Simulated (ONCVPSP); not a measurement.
# How the radius of the f waves shapes an ONCV potential for As, part 2 of 3

Aim: generate and test one potential in full, then change the radius of the f waves and see what happens to hardness, ghosts and transferability.

ONCVPSP 4.0.1; first potential PBEsol, scalar-relativistic. The steps go on from the part before.

## (6) Changed: radius of the f waves (bohr) = 2.62

As.dat

```
# ATOM AND REFERENCE CONFIGURATION
# atsym  z   nc   nv     iexc    psfile
  As 33.00    5    3  -116133      upf
#
#   n    l    f
    1    0    2.00
    2    0    2.00
    2    1    6.00
    3    0    2.00
    3    1    6.00
    3    2   10.00
    4    0    2.00
    4    1    2.00
#
# PSEUDOPOTENTIAL AND OPTIMIZATION
# lmax
    3
#
#   l,   rc,      ep,       ncon, nbas, qcut
    0    1.60    0.00    4    7    4.30
    1    2.00    0.00    4    8    3.90
    2    0.90    0.00    4    9   14.00
    3    2.62    0.07    4    8    5.70
#
# LOCAL POTENTIAL
# lloc, lpopt,  rc(5),   dvloc0
    4    5    0.85    0.00
#
# VANDERBILT-KLEINMAN-BYLANDER PROJECTORs
# l, nproj, debl
    0    1    1.30
    1    2    1.30
    2    2    0.50
    3    3    2.70
#
# MODEL CORE CHARGE
# icmod, fcfact, rcfact
    1    0.40    0.00
#
# LOG DERIVATIVE ANALYSIS
# epsh1, epsh2, depsh
   -3.00    5.00    0.02
#
# OUTPUT GRID
# rlmax, drl
    6.00    0.01
#
# TEST CONFIGURATIONS
# ncnf
    4
# nvcnf
#   n    l    f
    3
    3    2   10.00
    4    0    2.00
    4    1    3.00
#
    3
    3    2   10.00
    4    0    2.00
    4    1    1.00
#
    3
    3    2   10.00
    4    0    2.00
    4    1    0.00
#
    3
    3    2    9.00
    4    0    2.00
    4    1    4.00
#
```

Started as:

```console
oncvpsp.x < As.dat > As.out
```

The output, As.out (without the consistency checks and plot data):

```text
ONCVPSP  (Optimized Norm-Conservinng Vanderbilt PSeudopotential)
scalar-relativistic version 4.0.1

[... all-electron levels as in step 2 ...]

Begin loop to  construct optimized pseudo wave functions
and semi-local pseudopoentials for all angular momenta

Calculating optimized projector #   1

 for l=   0

    Fraction of norm inside rc  0.376204
    Optimizing pswf for qcut=   4.31 a_B^-1,  ecut=   9.29 Ha
    Residual kinetic energy error=  1.87D-03 Ha

    Energy error per electron        Cutoff
         Ha          eV             Ha
         0.01000     0.27211        7.01
         0.00100     0.02721       11.03
         0.00010     0.00272       36.95
         0.00001     0.00027       46.12

   Wellstate for l =  1  n =  5
     eigenvalue =   0.8092
     asymptotic potential =   1.3092
     half-point radius =  3.2053

Calculating optimized projector #   1

 for l=   1

    Fraction of norm inside rc  0.411107
    Optimizing pswf for qcut=   3.90 a_B^-1,  ecut=   7.59 Ha
    Residual kinetic energy error=  6.53D-04 Ha

    Energy error per electron        Cutoff
         Ha          eV             Ha
         0.01000     0.27211        2.46
         0.00100     0.02721        6.61
         0.00010     0.00272       31.81
         0.00001     0.00027       50.56

Calculating optimized projector #   2

 for l=   1

    Fraction of norm inside rc  0.220170
    Optimizing pswf for qcut=   3.90 a_B^-1,  ecut=   7.59 Ha
    Residual kinetic energy error=  1.98D-03 Ha

    Energy error per electron        Cutoff
         Ha          eV             Ha
         0.01000     0.27211        4.23
         0.00100     0.02721        8.49
         0.00010     0.00272       20.22
         0.00001     0.00027       47.70

WARNING wellstate: negative energy specified for n= 4 l=  2
WARNING scattering state with energy  0.25000000
WARNING will be used for the first projector

   Wellstate for l =  2  n =  4
     eigenvalue =   0.2500
     asymptotic potential =   0.7500
     half-point radius =  3.0015

Calculating optimized projector #   1

 for l=   2

    Fraction of norm inside rc  0.788328
    Optimizing pswf for qcut=  14.01 a_B^-1,  ecut=  98.19 Ha
    Residual kinetic energy error=  1.38D-03 Ha

    Energy error per electron        Cutoff
         Ha          eV             Ha
         0.01000     0.27211       85.64
         0.00100     0.02721      104.30
         0.00010     0.00272      364.19
         0.00001     0.00027      478.67

Calculating optimized projector #   2

 for l=   2

    Fraction of norm inside rc  0.040025
    Optimizing pswf for qcut=  14.01 a_B^-1,  ecut=  98.19 Ha
    Residual kinetic energy error=  2.46D-04 Ha

    Energy error per electron        Cutoff
         Ha          eV             Ha
         0.01000     0.27211       72.45
         0.00100     0.02721       89.55
         0.00010     0.00272      109.16
         0.00001     0.00027      224.00

   Wellstate for l =  3  n =  4
     eigenvalue =   0.0700
     asymptotic potential =   0.5700
     half-point radius = 11.2120

   Wellstate for l =  3  n =  6
     eigenvalue =   2.7700
     asymptotic potential =   3.2700
     half-point radius =  4.1418

   Wellstate for l =  3  n =  8
     eigenvalue =   5.4700
     asymptotic potential =   5.9700
     half-point radius =  4.4249

Calculating optimized projector #   1

 for l=   3

    Fraction of norm inside rc  0.015095
    Optimizing pswf for qcut=   5.69 a_B^-1,  ecut=  16.21 Ha
    Residual kinetic energy error=  6.64D-09 Ha

    Energy error per electron        Cutoff
         Ha          eV             Ha
         0.01000     0.27211        1.03
         0.00100     0.02721        2.77
         0.00010     0.00272        5.99
         0.00001     0.00027        9.32

Calculating optimized projector #   2

 for l=   3

    Fraction of norm inside rc  0.248808
    Optimizing pswf for qcut=   5.69 a_B^-1,  ecut=  16.21 Ha
    Residual kinetic energy error=  1.89D-04 Ha

    Energy error per electron        Cutoff
         Ha          eV             Ha
         0.01000     0.27211       11.98
         0.00100     0.02721       14.56
         0.00010     0.00272       17.91
         0.00001     0.00027       46.58

Calculating optimized projector #   3

 for l=   3

    Fraction of norm inside rc  0.162432
    Optimizing pswf for qcut=   5.69 a_B^-1,  ecut=  16.21 Ha
    Residual kinetic energy error=  1.24D-02 Ha

    Energy error per electron        Cutoff
         Ha          eV             Ha
         0.01000     0.27211       16.53
         0.00100     0.02721       35.73
         0.00010     0.00272       59.07
         0.00001     0.00027       65.21

Construct Vanderbilt / Kleinmman-Bylander projectors

B matrix Hermiticity error, ll=   1
   1   2    8.5184E-05

  Orthonormal projector coefficients  7.1632E+00  7.0467E-01

B matrix Hermiticity error, ll=   2
   1   2    2.9701E-04

  Orthonormal projector coefficients -1.9492E+01 -6.9513E+00

B matrix Hermiticity error, ll=   3
   1   2   -5.5425E-06
   1   3    1.6079E-05
   2   3   -8.0970E-05

  Orthonormal projector coefficients  8.5081E+00 -1.7730E+00 -6.6967E-01

Model core correction analysis
  based on d2Exc/dn_idn_j

d2excae - all-electron derivatives

   -3.588758D-02   -6.306004D-03   -3.490592D-03
   -6.437534D-03   -2.524111D-02   -1.637003D-02
   -3.650427D-03   -1.745069D-02   -1.180176D-02

d2excps - pseudofunction derivatives with no core correction

   -5.726894D-02   -6.801558D-03   -3.760410D-03
   -6.933114D-03   -2.640260D-02   -1.674070D-02
   -3.920410D-03   -1.782287D-02   -1.179481D-02

rms 2nd derivative error    7.144727E-03

Polynomial model core charge

d2excps - pseudofunction derivatives with core correction

   -4.339858D-02   -5.867589D-03   -3.244743D-03
   -5.999062D-03   -2.547495D-02   -1.632508D-02
   -3.404519D-03   -1.740571D-02   -1.162876D-02

rms 2nd derivative error    2.516811E-03

Pseudoatom total energy -109.447039

Diagnostic tests using Vanderbilt-Kleinman-Bylander pseudopotentials
  1 or more projectors used as specified by nproj input data

   l    rcore       rmatch      e in        delta e   norm test  slope test

   0   1.6030637   1.6517362  -0.8592881  -0.0000040   1.0000002   1.0000593

   1   2.0002122   2.0609429  -0.4908443  -0.0000009   1.0000285   1.0000483
   1   2.0002122   2.0609429   0.8091557   0.0000001   1.0001791   1.0001791

   2   0.9027025   0.9301105  -1.8524255  -0.0000354   1.0002483   1.0002831
   2   0.9027025   0.9301105   0.2500000  -0.0000095   1.0004726   1.0004726

   3   2.6338023   2.7137703   0.0700000   0.0000049   1.0000123   1.0000123
   3   2.6338023   2.7137703   2.7700000   0.0000318   1.0000632   1.0000632
   3   2.6338023   2.7137703   5.4700000   0.0000169   1.0003775   1.0003775

 Testing for bound ghosts
   n   l    E NL Schr. Eq   E Basis Diag.   E Cutoff

       0                       -7.024049     48.62  WARNING - GHOST(-)
   1   0       -0.859292       -0.855645     48.62

   2   1       -0.490845       -0.487976     75.29

   3   2       -1.852461       -1.849686    544.25

   4   3       -0.033221        0.109903     70.56

 Testing for highly-localized positive-energy ghosts
       l    <radius>/rc     E Basis Diag.   E Cutoff

       1        0.481314        3.082632     75.29  WARNING - GHOST(+)

       3        0.937109       26.003413     70.56  WARNING - GHOST(+)

Test configuration 0

   n   l     f        eae           eps        diff
   1   0  2.0000 -430.70007122
   2   0  2.0000  -54.95402540
   2   1  6.0000  -48.24525576
   3   0  2.0000   -7.33851464
   3   1  6.0000   -5.26437289
   3   2 10.0000   -1.85242548   -1.85246086   -3.54D-05
   4   0  2.0000   -0.85928805   -0.85929205   -4.00D-06
   4   1  2.0000   -0.49084431   -0.49084525   -9.42D-07

    Total energies and differences
      AE_ref= -2.25887006D+03  AE_tst= -2.25887006D+03  dif=  0.00D+00
      PS_ref= -1.09447039D+02  PS_tst= -1.09447039D+02  dif= -5.68D-14
      PSP excitation error=  5.68D-14

Test configuration 1

   n   l     f        eae           eps        diff
   1   0  2.0000 -430.33645609
   2   0  2.0000  -54.59333899
   2   1  6.0000  -47.88418540
   3   0  2.0000   -6.97891045
   3   1  6.0000   -4.90480894
   3   2 10.0000   -1.49359592   -1.49514963   -1.55D-03
   4   0  2.0000   -0.53298506   -0.53299433   -9.28D-06
   4   1  3.0000   -0.19096982   -0.19095957    1.02D-05

    Total energies and differences
      AE_ref= -2.25887006D+03  AE_tst= -2.25920662D+03  dif= -3.37D-01
      PS_ref= -1.09447039D+02  PS_tst= -1.09783637D+02  dif= -3.37D-01
      PSP excitation error=  3.79D-05

Test configuration 2

   n   l     f        eae           eps        diff
   1   0  2.0000 -431.13499770
   2   0  2.0000  -55.38271398
   2   1  6.0000  -48.67472718
   3   0  2.0000   -7.76472608
   3   1  6.0000   -5.69044012
   3   2 10.0000   -2.27687320   -2.27417791    2.70D-03
   4   0  2.0000   -1.23077025   -1.23091078   -1.41D-04
   4   1  1.0000   -0.83408751   -0.83423983   -1.52D-04

    Total energies and differences
      AE_ref= -2.25887006D+03  AE_tst= -2.25821072D+03  dif=  6.59D-01
      PS_ref= -1.09447039D+02  PS_tst= -1.08787541D+02  dif=  6.59D-01
      PSP excitation error= -1.55D-04

Test configuration 3

   n   l     f        eae           eps        diff
   1   0  2.0000 -431.62955638
   2   0  2.0000  -55.86714637
   2   1  6.0000  -49.16040720
   3   0  2.0000   -8.24496908
   3   1  6.0000   -6.17039399
   3   2 10.0000   -2.75414620   -2.74762900    6.52D-03
   4   0  2.0000   -1.63395919   -1.63459879   -6.40D-04

    Total energies and differences
      AE_ref= -2.25887006D+03  AE_tst= -2.25719190D+03  dif=  1.68D+00
      PS_ref= -1.09447039D+02  PS_tst= -1.07768213D+02  dif=  1.68D+00
      PSP excitation error= -6.62D-04

Test configuration 4

   n   l     f        eae           eps        diff
   1   0  2.0000 -430.80860478
   2   0  2.0000  -55.11584527
   2   1  6.0000  -48.40251638
   3   0  2.0000   -7.39720024
   3   1  6.0000   -5.31435743
   3   2  9.0000   -1.88598438   -1.91982815   -3.38D-02
   4   0  2.0000   -0.61574159   -0.61260636    3.14D-03
   4   1  4.0000   -0.23746605   -0.23635546    1.11D-03

    Total energies and differences
      AE_ref= -2.25887006D+03  AE_tst= -2.25773315D+03  dif=  1.14D+00
      PS_ref= -1.09447039D+02  PS_tst= -1.08292065D+02  dif=  1.15D+00
      PSP excitation error= -1.81D-02
```

It took 8.8 s on 1 thread, shared host.

The projector energies used in the d channel were -1.852, 0.250 Ha; the program set a typed value aside.

Energies count from the reference configuration 3d10 4s2 4p2; the error is all-electron less pseudo.

| valence configuration | charge | ΔE all-electron (eV) | error AE − PS (meV) |
| --- | --- | --- | --- |
| 3d10 4s2 4p3 | 0 | -9.158 | +1.0 |
| 3d10 4s2 4p1 | +2 | 17.942 | -4.2 |
| 3d10 4s2 4p0 | +3 | 45.665 | -18 |
| 3d9 4s2 4p4 | 0 | 30.936 | -493 |

With this change the loose cutoff stays at 104 Ha, the largest test error stays at -493 meV and a bound ghost remains (s).

[end of part 2 of 3]
